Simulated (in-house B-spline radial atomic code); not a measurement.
**No⁸⁶⁺: excited configurations in jj coupling**

Aim: the energies of several excited configurations of No⁸⁶⁺ above a reference configuration, each from its own self-consistent run.

Program: in-house B-spline radial atomic code version 1. Level of theory: Dirac-Hartree-Fock, average of configuration, Fermi nucleus, basis-set limit. These are calculated values, not measurements, unless marked.

**1. What is computed**

* element: nobelium (Z = 102)
* charge: +86
* electrons: 16
* configuration: 1s2 2s2 2p6 3s2 3p-2 3p+2
* Hamiltonian: Dirac-Coulomb
* nucleus: Fermi, rms radius 5.899 fm

In configurations, a minus sign after the shell means j = l − 1/2 and a plus sign j = l + 1/2; the count of electrons follows.

Settings of the run:

```ini
Z = 102
electrons = 16.0
configuration = 1s2 2s2 2p6 3s2 3p-2 3p+2
hamiltonian = dirac
method = hf
spin_polarised = False
nucleus = fermi
rms_radius = 5.8989240695087215
mass_number = 259
atomic_mass = 259.100998364
speed_of_light = 137.035999084
```

The reference is known from an earlier run: -26480.275438 hartree in all. Up to eight levels, counted from the top:

```tsv
orbital	occupation	energy (eV)	<r> (bohr)
1s1/2	2	-158934.4	0.01162
2s1/2	2	-37688.7	0.04740
2p1/2	2	-36816.7	0.03772
2p3/2	4	-30188.7	0.04908
3s1/2	2	-14927.8	0.1185
3p1/2	2	-14599.8	0.1098
3p3/2	2	-12810.2	0.1270
```

**2. Run with 1s2 2s2 2p-2 2p+3 3s2 3p+4 7f+1**

The settings differ from step 1 so:

```diff
@@ -2,3 +2,3 @@
 electrons = 16.0
-configuration = 1s2 2s2 2p6 3s2 3p-2 3p+2
+configuration = 1s2 2s2 2p-2 2p+3 3s2 3p+4 7f+1
 hamiltonian = dirac
```

Main fields of the result record, rounded:

```text
{
  "status": "converged",
  "scf [iteration, energy, orbital gradient]": [
    [1, -25255.7468712, 21.1],
    [2, -25315.4794899, 0.693],
    [3, -25315.5061727, 0.338],
    [4, -25315.5125308, 0.165],
    [5, -25315.5145203, 0.00423],
    [6, -25315.5145214, 9.16e-06],
    [7, -25315.5145214, 9.97e-08]
  ],
  "energy [hartree]": {"total": -25315.5145214, "kinetic": 35512.0276652, "nuclear": -62368.381672, "coulomb": 1769.3564609, "exact_exchange": -228.516975454},
  "breit [hartree]": {"gaunt": 44.63935, "retardation": -3.861607, "frequency_dependence": -1.303974},
  "qed [hartree]": {"self_energy": 52.59376, "uehling": -15.80012, "wichmann_kroll": 0.9318846},
  "recoil [hartree]": 0.0371687,
  "total_with_corrections [hartree]": -25238.2780606,
  "orbitals [hartree, bohr; first row names the columns]": [
    ["name", "occ", "eps", "<r>"],
    ["1s1/2", 2.0, -5867.5299, 0.011608],
    ["2s1/2", 2.0, -1402.061, 0.047224],
    ["2p1/2", 2.0, -1371.9629, 0.037602],
    ["2p3/2", 3.0, -1127.7747, 0.048937],
    ["3s1/2", 2.0, -557.42434, 0.11764],
    ["3p3/2", 4.0, -478.73582, 0.12581],
    ["7f7/2", 1.0, -78.451635, 0.76127]
  ],
  "sum_r [bohr^k]": {"-1": 611.8033, "1": 1.839468, "2": 0.7793098},
  "energy_minus_base [hartree]": 1164.76092,
  "energy_minus_base_with_corrections [hartree]": 1160.50342
}
```

Wall time 0.46 s (1 thread, shared host).

energy_minus_base is the energy less that of the reference run.

**3. 1s2 2s2 2p6 3s1 3p-1 3p+3 7s1**

The settings differ from step 2 so:

```diff
@@ -2,3 +2,3 @@
 electrons = 16.0
-configuration = 1s2 2s2 2p-2 2p+3 3s2 3p+4 7f+1
+configuration = 1s2 2s2 2p6 3s1 3p-1 3p+3 7s1
 hamiltonian = dirac
```

Main fields:

```text
{
  "status": "converged",
  "scf [iteration, energy, orbital gradient]": [
    [1, -25892.1943112, 21.9],
    [2, -25952.4841335, 2.28],
    [3, -25952.5501812, 0.989],
    [4, -25952.5657373, 0.435],
    [5, -25952.5705857, 0.0657],
    [6, -25952.5705935, 0.00317],
    [7, -25952.5705937, 0.00236],
    [8, -25952.5705937, 8.57e-05],
    [9, -25952.5705937, 4.69e-05],
    [10, -25952.5705937, 4.96e-06],
    [11, -25952.5705937, 2.43e-07]
  ],
  "energy [hartree]": {"total": -25952.5705937, "kinetic": 36169.8950671, "nuclear": -63772.7086212, "coulomb": 1886.63446114, "exact_exchange": -236.391500737},
  "breit [hartree]": {"gaunt": 47.60915, "retardation": -4.227615, "frequency_dependence": -1.527222},
  "qed [hartree]": {"self_energy": 52.13715, "uehling": -15.57592, "wichmann_kroll": 0.9210275},
  "recoil [hartree]": 0.03627726,
  "total_with_corrections [hartree]": -25873.1977407,
  "orbitals [hartree, bohr; first row names the columns]": [
    ["name", "occ", "eps", "<r>"],
    ["1s1/2", 2.0, -5852.6478, 0.011613],
    ["2s1/2", 2.0, -1393.6727, 0.047382],
    ["2p1/2", 2.0, -1361.8318, 0.037721],
    ["2p3/2", 4.0, -1118.4185, 0.049007],
    ["3s1/2", 1.0, -554.10743, 0.11867],
    ["3p1/2", 1.0, -542.82442, 0.10935],
    ["3p3/2", 3.0, -475.93087, 0.12652],
    ["7s1/2", 1.0, -87.624624, 0.75006]
  ],
  "sum_r [bohr^k]": {"-1": 625.5652, "1": 1.747096, "2": 0.7370669},
  "energy_minus_base [hartree]": 527.704845,
  "energy_minus_base_with_corrections [hartree]": 525.583742
}
```

It took 0.62 s on 1 thread, shared host.

**4. Run with 1s2 2s2 2p-2 2p+3 3s2 3p-1 3p+3 5f+1**

The settings differ from step 3 so:

```diff
@@ -2,3 +2,3 @@
 electrons = 16.0
-configuration = 1s2 2s2 2p6 3s1 3p-1 3p+3 7s1
+configuration = 1s2 2s2 2p-2 2p+3 3s2 3p-1 3p+3 5f+1
 hamiltonian = dirac
```

Main fields:

```text
{
  "status": "converged",
  "scf [iteration, energy, orbital gradient]": [
    [1, -25399.5244762, 169.0],
    [2, -24362.8055183, 76.4],
    [3, -25402.1477407, 15.6],
    [4, -25447.6914563, 7.31],
    [5, -25456.9690986, 2.96],
    [6, -25458.9463438, 1.19],
    [7, -25459.1283411, 0.129],
    [8, -25459.1312227, 0.0406],
    [9, -25459.1313196, 0.00331],
    [10, -25459.131322, 0.0019],
    [11, -25459.1313221, 0.000224],
    [12, -25459.1313221, 2.77e-05],
    [13, -25459.1313221, 9.25e-06],
    [14, -25459.1313221, 1.54e-06],
    [15, -25459.1313221, 3.07e-07]
  ],
  "energy [hartree]": {"total": -25459.1313221, "kinetic": 35864.7086837, "nuclear": -62904.7693688, "coulomb": 1803.24101159, "exact_exchange": -222.311648574},
  "breit [hartree]": {"gaunt": 45.16426, "retardation": -3.862321, "frequency_dependence": -1.164629},
  "qed [hartree]": {"self_energy": 52.54072, "uehling": -15.86857, "wichmann_kroll": 0.93664},
  "recoil [hartree]": 0.03674621,
  "total_with_corrections [hartree]": -25381.348477,
  "orbitals [hartree, bohr; first row names the columns]": [
    ["name", "occ", "eps", "<r>"],
    ["1s1/2", 2.0, -5863.2767, 0.01161],
    ["2s1/2", 2.0, -1399.0787, 0.047243],
    ["2p1/2", 2.0, -1369.4687, 0.037604],
    ["2p3/2", 3.0, -1059.3092, 0.045816],
    ["3s1/2", 2.0, -555.25463, 0.11771],
    ["3p1/2", 1.0, -544.40514, 0.1089],
    ["3p3/2", 3.0, -542.54675, 0.129],
    ["5f7/2", 1.0, -154.07141, 0.35324]
  ],
  "sum_r [bohr^k]": {"-1": 617.0632, "1": 1.414928, "2": 0.2612836},
  "energy_minus_base [hartree]": 1021.14412,
  "energy_minus_base_with_corrections [hartree]": 1017.43301
}
```

Run time: 0.89 s. Hardware: 1 thread, shared host.

**5. Configuration 1s2 2s2 2p-2 2p+3 3s2 3p+4 4f-1**

The settings differ from step 4 so:

```diff
@@ -2,3 +2,3 @@
 electrons = 16.0
-configuration = 1s2 2s2 2p-2 2p+3 3s2 3p-1 3p+3 5f+1
+configuration = 1s2 2s2 2p-2 2p+3 3s2 3p+4 4f-1
 hamiltonian = dirac
```

Main fields:

```text
{
  "status": "converged",
  "scf [iteration, energy, orbital gradient]": [
    [1, -25420.6419251, 21.1],
    [2, -25480.0582467, 0.692],
    [3, -25480.0878039, 0.337],
    [4, -25480.0948177, 0.164],
    [5, -25480.0970006, 0.00436],
    [6, -25480.097002, 6.55e-06],
    [7, -25480.097002, 7.75e-08]
  ],
  "energy [hartree]": {"total": -25480.097002, "kinetic": 35681.8232309, "nuclear": -62758.3415549, "coulomb": 1825.45190535, "exact_exchange": -229.030583456},
  "breit [hartree]": {"gaunt": 44.67203, "retardation": -3.864162, "frequency_dependence": -1.301903},
  "qed [hartree]": {"self_energy": 52.58475, "uehling": -15.79898, "wichmann_kroll": 0.9318203},
  "recoil [hartree]": 0.03752416,
  "total_with_corrections [hartree]": -25402.8359188,
  "orbitals [hartree, bohr; first row names the columns]": [
    ["name", "occ", "eps", "<r>"],
    ["1s1/2", 2.0, -5863.6909, 0.011608],
    ["2s1/2", 2.0, -1398.2113, 0.047225],
    ["2p1/2", 2.0, -1368.1184, 0.037603],
    ["2p3/2", 3.0, -1123.9244, 0.048939],
    ["3s1/2", 2.0, -553.89399, 0.11774],
    ["3p3/2", 4.0, -475.25862, 0.12596],
    ["4f5/2", 1.0, -243.03879, 0.19754]
  ],
  "sum_r [bohr^k]": {"-1": 615.6264, "1": 1.276535, "2": 0.1676149},
  "energy_minus_base [hartree]": 1000.17844,
  "energy_minus_base_with_corrections [hartree]": 995.945564
}
```

It took 0.42 s on 1 thread, shared host.

**6. Run with 1s2 2s2 2p6 3s2 3p+3 6s1**

The settings differ from step 5 so:

```diff
@@ -2,3 +2,3 @@
 electrons = 16.0
-configuration = 1s2 2s2 2p-2 2p+3 3s2 3p+4 4f-1
+configuration = 1s2 2s2 2p6 3s2 3p+3 6s1
 hamiltonian = dirac
```

Main fields:

```text
{
  "status": "converged",
  "scf [iteration, energy, orbital gradient]": [
    [1, -25936.7826269, 20.9],
    [2, -25997.7282222, 0.628],
    [3, -25997.7797504, 0.304],
    [4, -25997.7917942, 0.147],
    [5, -25997.7954622, 0.00492],
    [6, -25997.7954663, 7.98e-06],
    [7, -25997.7954663, 3.26e-08]
  ],
  "energy [hartree]": {"total": -25997.7954663, "kinetic": 36231.9356845, "nuclear": -63878.733834, "coulomb": 1894.17673028, "exact_exchange": -245.174047036},
  "breit [hartree]": {"gaunt": 47.15444, "retardation": -4.192259, "frequency_dependence": -1.547037},
  "qed [hartree]": {"self_energy": 52.92206, "uehling": -15.81384, "wichmann_kroll": 0.932892},
  "recoil [hartree]": 0.03749619,
  "total_with_corrections [hartree]": -25918.3017178,
  "orbitals [hartree, bohr; first row names the columns]": [
    ["name", "occ", "eps", "<r>"],
    ["1s1/2", 2.0, -5853.5694, 0.011612],
    ["2s1/2", 2.0, -1394.1124, 0.047334],
    ["2p1/2", 2.0, -1361.4898, 0.037722],
    ["2p3/2", 4.0, -1118.5517, 0.048995],
    ["3s1/2", 2.0, -553.87564, 0.11808],
    ["3p3/2", 3.0, -476.04166, 0.12644],
    ["6s1/2", 1.0, -120.36636, 0.54079]
  ],
  "sum_r [bohr^k]": {"-1": 626.611, "1": 1.545571, "2": 0.4367066},
  "energy_minus_base [hartree]": 482.479972,
  "energy_minus_base_with_corrections [hartree]": 480.479765
}
```

It took 0.36 s on 1 thread, shared host.

**7. Run with 1s2 2s2 2p6 3s2 3p-1 3p+3**

The settings differ from step 6 so:

```diff
@@ -2,3 +2,3 @@
 electrons = 16.0
-configuration = 1s2 2s2 2p6 3s2 3p+3 6s1
+configuration = 1s2 2s2 2p6 3s2 3p-1 3p+3
 hamiltonian = dirac
```

Main fields:

```text
{
  "status": "converged",
  "scf [iteration, energy, orbital gradient]": [
    [1, -26355.5945141, 21.7],
    [2, -26414.8122392, 0.738],
    [3, -26414.8774484, 0.355],
    [4, -26414.8925371, 0.171],
    [5, -26414.8970699, 0.00645],
    [6, -26414.8970766, 4.8e-06],
    [7, -26414.8970766, 2.67e-08]
  ],
  "energy [hartree]": {"total": -26414.8970766, "kinetic": 36859.9022701, "nuclear": -65031.1543933, "coulomb": 2006.1170782, "exact_exchange": -249.762031661},
  "breit [hartree]": {"gaunt": 48.46912, "retardation": -4.333492, "frequency_dependence": -1.513249},
  "qed [hartree]": {"self_energy": 53.01009, "uehling": -15.84524, "wichmann_kroll": 0.9357633},
  "recoil [hartree]": 0.03706719,
  "total_with_corrections [hartree]": -26334.1370161,
  "orbitals [hartree, bohr; first row names the columns]": [
    ["name", "occ", "eps", "<r>"],
    ["1s1/2", 2.0, -5843.1907, 0.011614],
    ["2s1/2", 2.0, -1386.248, 0.047381],
    ["2p1/2", 2.0, -1353.7149, 0.037752],
    ["2p3/2", 4.0, -1110.7664, 0.049056],
    ["3s1/2", 2.0, -549.12084, 0.11841],
    ["3p1/2", 1.0, -537.51599, 0.1097],
    ["3p3/2", 3.0, -471.13711, 0.12693]
  ],
  "sum_r [bohr^k]": {"-1": 637.9094, "1": 1.117046, "2": 0.1238966},
  "energy_minus_base [hartree]": 65.3783617,
  "energy_minus_base_with_corrections [hartree]": 64.6444663
}
```

Run time: 0.33 s. Hardware: 1 thread, shared host.

**8. Energies above the reference**

| net move | configuration | energy above the reference (eV) | with Breit, QED, recoil (eV) | largest <r> (bohr) |
| --- | --- | --- | --- | --- |
| 3p1/2 → 3p3/2 | 1s2 2s2 2p6 3s2 3p-1 3p+3 | 1779.04 | 1759.07 | 0.127 |
| 2×3p1/2 → 3p3/2, 6s | 1s2 2s2 2p6 3s2 3p+3 6s1 | 13128.9 | 13074.5 | 0.541 |
| 3p1/2, 3s → 3p3/2, 7s | 1s2 2s2 2p6 3s1 3p-1 3p+3 7s1 | 14359.6 | 14301.9 | 0.750 |
| 2p3/2, 2×3p1/2 → 2×3p3/2, 4f5/2 | 1s2 2s2 2p-2 2p+3 3s2 3p+4 4f-1 | 27216.2 | 27101.1 | 0.198 |
| 2p3/2, 3p1/2 → 3p3/2, 5f7/2 | 1s2 2s2 2p-2 2p+3 3s2 3p-1 3p+3 5f+1 | 27786.7 | 27685.8 | 0.353 |
| 2p3/2, 2×3p1/2 → 2×3p3/2, 7f7/2 | 1s2 2s2 2p-2 2p+3 3s2 3p+4 7f+1 | 31694.8 | 31578.9 | 0.761 |

**Reading.** At the bottom stands 3p1/2 → 3p3/2 (1779.04 eV), at the top 2p3/2, 2×3p1/2 → 2×3p3/2, 7f7/2 (31694.8 eV). 5 of them lie more than 2 % above the ionisation threshold that Koopmans' theorem gives (12810.2 eV), where such states can decay by emitting an electron. Two partly filled shells share a symmetry and can mix in the average, which may lower the energy, for: 3p1/2, 3s → 3p3/2, 7s; 2p3/2, 3p1/2 → 3p3/2, 5f7/2. These are averages over configurations, without correlation, not spectroscopic levels.
